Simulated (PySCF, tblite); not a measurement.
**C₃H₇Br₂PSi: geometry, infrared bands and NMR shifts**

Wanted: the infrared bands and NMR shifts of C₃H₇Br₂PSi (`P[Si@@H](Br)C1(Br)CC1`), by calculation.

The runs use tblite 0.8.0 and PySCF 2.14.0, with density-fitted response routines of our own; the level of theory stands in each step. All values are computed, except where a source is named. Atoms are numbered from 0 throughout.

### 1 The molecule as given

14 atoms, charge 0, multiplicity 1; geometry from: force field or distance geometry start.

Bonds of the start (Å): P0–Si1 2.19, Si1–Br2 2.25, Si1–C3 1.84, C3–Br4 1.94, C3–C5 1.53, C5–C6 1.50, C6–C3 1.49, P0–H7 1.43, P0–H8 1.44, Si1–H9 1.49, C5–H10 1.10, C5–H11 1.11, C6–H12 1.11, C6–H13 1.10.

### 2 Geometry optimisation with GFN2-xTB

The job: settings as JSON, then the geometry in Å.

```
{"job": {"kind": "relax", "xc": "GFN2-xTB", "basis": "xTB"}, "charge": 0, "multiplicity": 1}
P      2.401100     0.218500    -0.394700
Si     0.645900     1.109200     0.562800
Br     0.746600     3.325500     0.199300
C     -0.965600     0.355500     0.106500
Br    -2.532200     1.333200     0.716500
C     -1.027500    -1.151100     0.382800
C     -1.108900    -0.614600    -1.019500
H      2.126500    -0.500600    -1.596100
H      3.301800    -0.434800     0.515400
H      0.818400     0.930400     2.037000
H     -1.920000    -1.467700     0.936200
H     -0.077200    -1.600600     0.730100
H     -2.123300    -0.680500    -1.475600
H     -0.286100    -0.823000    -1.722800
```

The run is started by

```console
$ OMP_NUM_THREADS=1 python probes_run.py task.json out
```

One launch serves the whole session: the jobs run in the order shown.

Log:

```text
step      E/eV     max force
  0    -608.95252    1.785
  1    -609.14703    1.649
  2    -609.41216    1.727
  3    -609.60056    1.471
  4    -609.77817    1.069
  5    -609.84257    0.683
  6    -609.87769    0.344
  7    -609.88492    0.248
  8    -609.89801    0.294
  9    -609.90653    0.356
 10    -609.91757    0.303
 11    -609.92731    0.273
 12    -609.93646    0.262
 13    -609.94329    0.195
 14    -609.94806    0.197
 15    -609.95082    0.141
 16    -609.95290    0.127
 17    -609.95499    0.133
 18    -609.95703    0.110
 19    -609.95877    0.080
 20    -609.96026    0.080
 21    -609.96173    0.113
 22    -609.96324    0.122
 23    -609.96449    0.088
 24    -609.96535    0.069
 25    -609.96601    0.067
 26    -609.96674    0.087
 27    -609.96770    0.091
 28    -609.96879    0.091
 29    -609.96982    0.096
 30    -609.97072    0.094
 31    -609.97159    0.076
 32    -609.97252    0.076
 33    -609.97349    0.081
 34    -609.97435    0.069
 35    -609.97506    0.064
 36    -609.97576    0.086
 37    -609.97676    0.112
 38    -609.97832    0.118
 39    -609.98019    0.096
 40    -609.98154    0.071
 41    -609.98229    0.063
 42    -609.98291    0.069
 43    -609.98379    0.095
 44    -609.98520    0.119
 45    -609.98693    0.110
 46    -609.98844    0.090
 47    -609.98971    0.089
 48    -609.99124    0.103
 49    -609.99376    0.119
 50    -609.99767    0.196
 51    -610.00245    0.231
 52    -610.00555    0.259
 53    -610.01131    0.246
 54    -610.01474    0.154
 55    -610.01786    0.089
 56    -610.01929    0.081
 57    -610.02060    0.079
 58    -610.02127    0.068
 59    -610.02177    0.048
 60    -610.02224    0.050
 61    -610.02270    0.068
 62    -610.02312    0.063
 63    -610.02349    0.039
 64    -610.02376    0.023
 65    -610.02393    0.028
 66    -610.02407    0.031
 67    -610.02420    0.032
 68    -610.02436    0.028
 69    -610.02453    0.034
 70    -610.02470    0.032
 71    -610.02485    0.027
 72    -610.02495    0.022
 73    -610.02505    0.030
 74    -610.02522    0.044
 75    -610.02556    0.058
 76    -610.02618    0.078
 77    -610.02704    0.073
 78    -610.02773    0.047
 79    -610.02804    0.036
 80    -610.02820    0.030
 81    -610.02835    0.033
 82    -610.02857    0.058
 83    -610.02886    0.055
 84    -610.02931    0.051
 85    -610.02953    0.039
 86    -610.02983    0.041
 87    -610.03012    0.047
 88    -610.03049    0.064
 89    -610.03108    0.061
 90    -610.03189    0.078
 91    -610.03313    0.092
 92    -610.03243    0.320
 93    -610.03710    0.171
 94    -610.04125    0.175
 95    -610.04043    0.629
 96    -610.05081    0.368
 97    -610.05539    0.201
 98    -610.06171    0.406
 99    -610.06830    0.254
100    -610.08042    0.185
101    -610.08396    0.142
102    -610.08809    0.250
103    -610.09009    0.105
104    -610.09117    0.103
105    -610.09214    0.088
106    -610.09300    0.078
107    -610.09399    0.119
108    -610.09497    0.141
109    -610.09639    0.168
110    -610.09844    0.171
111    -610.10104    0.159
112    -610.10326    0.094
113    -610.10419    0.111
114    -610.10449    0.059
115    -610.10480    0.091
116    -610.10536    0.096
117    -610.10671    0.110
118    -610.10801    0.129
119    -610.10971    0.105
120    -610.11161    0.101
121    -610.11347    0.092
122    -610.11484    0.136
123    -610.11412    0.293
124    -610.11743    0.102
125    -610.11900    0.085
126    -610.12346    0.256
127    -610.12576    0.140
128    -610.12693    0.126
129    -610.12898    0.114
130    -610.13059    0.119
131    -610.13302    0.089
132    -610.13413    0.081
133    -610.13544    0.071
134    -610.13631    0.121
135    -610.13713    0.069
136    -610.13788    0.057
137    -610.13836    0.046
138    -610.13880    0.045
139    -610.13922    0.041
140    -610.13954    0.029
141    -610.13976    0.019
142    -610.13990    0.023
143    -610.14000    0.025
144    -610.14005    0.016
145    -610.14009    0.022
146    -610.14011    0.017
147    -610.14013    0.014
148    -610.14015    0.010
149    -610.14016    0.007
```

The steps of the relaxation: (not every step is listed)

| step | energy from step 0 (eV) | largest force (eV/Å) |
| --- | --- | --- |
| 0 | 0.0000 | 1.7848 |
| 1 | -0.1945 | 1.6486 |
| 2 | -0.4596 | 1.7273 |
| 3 | -0.6480 | 1.4709 |
| 4 | -0.8256 | 1.0692 |
| 5 | -0.8900 | 0.6826 |
| 6 | -0.9252 | 0.3436 |
| 7 | -0.9324 | 0.2475 |
| 8 | -0.9455 | 0.2938 |
| 21 | -1.0092 | 0.1132 |
| 34 | -1.0218 | 0.0686 |
| 47 | -1.0372 | 0.0892 |
| 60 | -1.0697 | 0.0496 |
| 73 | -1.0725 | 0.0301 |
| 86 | -1.0773 | 0.0411 |
| 99 | -1.1158 | 0.2544 |
| 112 | -1.1507 | 0.0939 |
| 125 | -1.1665 | 0.0847 |
| 138 | -1.1863 | 0.0455 |
| 144 | -1.1875 | 0.0156 |
| 145 | -1.1876 | 0.0218 |
| 146 | -1.1876 | 0.0166 |
| 147 | -1.1876 | 0.0141 |
| 148 | -1.1876 | 0.0105 |
| 149 | -1.1876 | 0.0073 |

Close pairs (by a distance rule), those that changed most:

```
  bond  before (Å)  after (Å)  change (Å)
 P0–H8       1.437      1.382      -0.056
Si1–C3       1.837      1.889      +0.053
P0–Si1       2.189      2.236      +0.048
 P0–H7       1.427      1.384      -0.043
 C3–C5       1.533      1.498      -0.035
Si1–H9       1.495      1.460      -0.035
C6–H12       1.114      1.080      -0.034
C5–H11       1.107      1.084      -0.023
```

The next job starts from the end point, and lists it.

### 3 Harmonic vibrations with GFN2-xTB

The job: settings as JSON, then the geometry in Å.

```
{"job": {"kind": "ir", "xc": "GFN2-xTB", "basis": "xTB"}, "charge": 0, "multiplicity": 1}
P      2.257931    -0.356081    -0.380005
Si     0.760224     0.964478     0.627314
Br     0.803317     2.941233    -0.397147
C     -0.928235     0.186107     0.290655
Br    -2.344352     0.950859     1.400546
C     -1.052570    -1.266986    -0.049922
C     -1.304599    -0.234573    -1.097977
H      2.518468    -1.113413     0.748176
H      3.325002     0.489236    -0.143197
H      0.886474     1.274598     2.048347
H     -1.894290    -1.816659     0.345237
H     -0.140100    -1.849653    -0.107132
H     -2.320104    -0.070646    -1.427153
H     -0.567843    -0.098972    -1.879908
```

Log:

```text
mode    cm-1     km/mol
  1      23.1      1.50
  2      65.2      1.46
  3      94.4      5.48
  4     107.3      8.93
  5     137.2      6.09
  6     166.0      3.12
  7     238.1      5.14
  8     251.7     16.68
  9     320.0      2.34
 10     375.1     20.78
 11     426.8      9.46
 12     510.1     24.11
 13     595.4    286.80
 14     640.3    140.45
 15     687.8     17.67
 16     698.1     26.27
 17     723.1    117.56
 18     794.9      2.44
 19     925.4      2.18
 20     967.3      1.05
 21     984.3      9.55
 22    1072.5      7.42
 23    1076.4      1.68
 24    1110.6      3.40
 25    1133.4      6.30
 26    1137.5      3.01
 27    1328.9     14.97
 28    1430.0      6.71
 29    1469.8     11.64
 30    2282.7    160.68
 31    2322.3     65.72
 32    2401.2     99.14
 33    3032.8     15.79
 34    3053.6     13.60
 35    3089.1      4.08
 36    3098.3     22.01
```

The strongest bands and the atoms that carry them (share of the mass-weighted mode):

```
cm⁻¹  km/mol                                atoms
 510    24.1                    Si1 53 %, P0 30 %
 595   286.8                    H9 80 %, Si1 10 %
 640   140.4                              H9 81 %
 698    26.3                              H7 78 %
 723   117.6  H8 29 %, Si1 22 %, C3 16 %, H9 11 %
2283   160.7                              H9 97 %
2322    65.7                     H7 63 %, H8 34 %
2401    99.1                     H8 63 %, H7 33 %
```

### 4 NMR shieldings: PBE0/pcSseg-1

Settings changed since step 3:

```diff
@@ -1,2 +1,2 @@
-{"job": {"kind": "ir", "xc": "GFN2-xTB", "basis": "xTB"}, "charge": 0, "multiplicity": 1}
+{"job": {"kind": "nmr", "xc": "PBE0", "basis": "pcSseg-1"}, "charge": 0, "multiplicity": 1}
 P      2.257931    -0.356081    -0.380005
```

Level: GIAO PBE0/pcSseg-1 NMR shielding, non-relativistic, gas phase.

Log:

```text
coarse grid: 60336 points
cycle   1  E = -5896.0939845785  dE = -1.609e+00  |g| = 9.930e-01  |ddm| = 3.764e+00
cycle   2  E = -5896.0996523669  dE = -5.668e-03  |g| = 5.406e-01  |ddm| = 7.408e-01
cycle   3  E = -5896.1271608019  dE = -2.751e-02  |g| = 1.911e-01  |ddm| = 5.946e-01
cycle   4  E = -5896.1360399299  dE = -8.879e-03  |g| = 5.021e-02  |ddm| = 2.597e-01
cycle   5  E = -5896.1365115036  dE = -4.716e-04  |g| = 1.186e-02  |ddm| = 5.563e-02
cycle   6  E = -5896.1365461122  dE = -3.461e-05  |g| = 2.705e-03  |ddm| = 1.490e-02
cycle   7  E = -5896.1365479070  dE = -1.795e-06  |g| = 5.766e-04  |ddm| = 3.360e-03
final grid: 121232 points
cycle   8  E = -5896.1365415805  dE = -5.774e-08  |g| = 6.035e-04  |ddm| = 2.299e-03
cycle   9  E = -5896.1365415814  dE = -9.441e-10  |g| = 6.281e-04  |ddm| = 1.351e-03
cycle  10  E = -5896.1365416343  dE = -5.289e-08  |g| = 7.820e-05  |ddm| = 6.441e-04
cycle  11  E = -5896.1365416358  dE = -1.482e-09  |g| = 1.619e-05  |ddm| = 9.263e-05
cycle  12  E = -5896.1365416359  dE = -6.730e-11  |g| = 1.809e-06  |ddm| = 2.063e-05
converged SCF energy = -5896.1365416359

GIAO shielding tensors (ppm)
atom      isotropic    diamagn.    paramagn.     s11        s22        s33       span
  0 P      603.534     967.250    -363.716    524.865    627.230    658.506    133.642
  1 Si     317.185     877.154    -559.969    279.771    320.889    350.896     71.126
  2 Br    2654.283    3124.530    -470.247   2472.838   2655.538   2834.475    361.636
  3 C      149.351     251.900    -102.549    108.676    126.378    212.999    104.323
  4 Br    2063.506    3121.591   -1058.085   1417.246   1748.031   3025.242   1607.996
  5 C      168.640     250.866     -82.226    128.434    175.432    202.056     73.622
  6 C      172.224     251.337     -79.113    131.920    176.772    207.981     76.061
  7 H       30.406      29.678       0.728     24.418     27.502     39.298     14.880
  8 H       30.411      28.569       1.842     23.888     28.358     38.988     15.100
  9 H       25.453      27.497      -2.044     22.219     23.409     30.730      8.511
 10 H       30.439      30.480      -0.041     23.559     28.328     39.430     15.871
 11 H       30.866      31.557      -0.691     22.792     30.431     39.376     16.584
 12 H       30.425      30.553      -0.128     24.107     27.970     39.197     15.090
 13 H       30.459      30.849      -0.390     23.844     29.050     38.482     14.638
```

Run time: 89 s. Hardware: 1 thread of Arm Neoverse N1, shared host; peak memory 0.96 GiB.

Shifts follow as δ = σ(reference) − σ, with reference shieldings (ppm) from runs at the same level and on the same kind of geometry: ¹H TMS 31.72, ¹³C TMS 186.9, ²⁹Si TMS 349.2, ³¹P H3PO4 318.4, ⁷⁹Br HBr 2622. The references are single molecules in the gas phase, so shifts against H2O, NH3, PH3, H3PO4 or CFCl3 are not on the usual liquid scales and can be off by tens of ppm. Atoms listed in one row are averaged.

```
 atoms                                   environment  σ (ppm)  δ (ppm)  δ scaled to CDCl3
    C3  three-membered-ring carbon bearing a halogen    149.4     37.6               19.9
    C5                    three-membered-ring carbon    168.6     18.3               15.9
    C6                    three-membered-ring carbon    172.2     14.7               12.4
    H9      hydrogen on a silicon bonded to C, Br, P    25.45     6.26                  –
H7, H8         hydrogen on a phosphorus bonded to Si    30.41     1.31                  –
   H12      hydrogen on a three-membered-ring carbon    30.42     1.29               1.32
   H10      hydrogen on a three-membered-ring carbon    30.44     1.28               1.31
   H13      hydrogen on a three-membered-ring carbon    30.46     1.26               1.29
   H11      hydrogen on a three-membered-ring carbon    30.87     0.85               0.91
    P0                  phosphorus bonded to Si, 2 H    603.5   -285.2                  –
   Si1                 silicon bonded to C, Br, P, H    317.2     32.0                  –
   Br4                           bromine bonded to C     2064      559                  –
   Br2                          bromine bonded to Si     2654      -32                  –
```

The scaled column applies a straight-line fit of computed shieldings to shifts measured in CDCl3, with any fitted terms for Cl, Br or S neighbours (root-mean-square error 0.16 ppm for H, 1.9 ppm for C).

The run also stored atomic charges by several schemes (e):

```csv
atoms,Mulliken,IAO,Hirshfeld,ESP fit
P0,-0.23,-0.10,0.01,-0.30
Si1,0.79,0.70,0.28,0.17
Br2,-0.36,-0.26,-0.11,-0.10
C3,-0.60,-0.31,-0.08,-0.10
Br4,-0.09,-0.05,-0.03,-0.06
C5,-0.14,-0.28,-0.09,-0.11
C6,-0.12,-0.27,-0.09,-0.45
```

Mayer bond orders: P0–Si1 1.03, Si1–Br2 0.94, Si1–C3 0.78, C3–Br4 1.03, C3–C5 0.92, C5–C6 0.96, C6–C3 0.91.

Ring of atoms C3, C5, C6: NICS(0) -43.2, NICS(1) -8.8, NICS(1)zz -24.0 ppm (means of both faces; NICS(1) differs between them: -10.0 and -7.5).

The two faces differ (NICS(1)zz -27.8 and -20.2 ppm).

In rings of three or four atoms NICS is ruled by the nearby σ bonds, so it says little on aromaticity.

### 5 Outcome

| quantity | value |
| --- | --- |
| strongest single infrared mode (GFN2-xTB) | 595 cm⁻¹, 287 km/mol |
| zero-point energy (GFN2-xTB) | 55.4 kcal/mol |
| ¹³C shifts against TMS (PBE0/pcSseg-1) | 37.6, 18.3, 14.7 ppm |
| ¹H shifts against TMS (PBE0/pcSseg-1, means over atoms taken as alike) | 6.26, 1.31, 1.29, 1.28, 1.26, 0.85 ppm |
| ³¹P shifts against H3PO4 (PBE0/pcSseg-1) | -285.2 ppm |
| ²⁹Si shifts against TMS (PBE0/pcSseg-1) | 32.0 ppm |
| ⁷⁹Br shifts against HBr (PBE0/pcSseg-1) | 559, -32 ppm |

Relaxing lowered the energy by 1.188 eV in 149 steps; the close pair that moved most is P0–H8, from 1.437 to 1.382 Å. All 36 modes are real, so the xTB geometry is a minimum. The strongest single mode, at 595 cm⁻¹, moves mainly H9. Unscaled tight-binding wavenumbers are off by several per cent, some by more. Its intensities can rank the bands wrongly. C3 stands next to heavy halogen, whose spin-orbit shielding this run leaves out, so the computed shift lies too far downfield, most of all for carbon beside Br or I. At PBE0/pcSseg-1: The largest span, 1608 ppm, is at Br4, where the paramagnetic term is -1058 ppm. Spin-orbit coupling is left out, which matters for shieldings and couplings at and beside the heavy atoms.
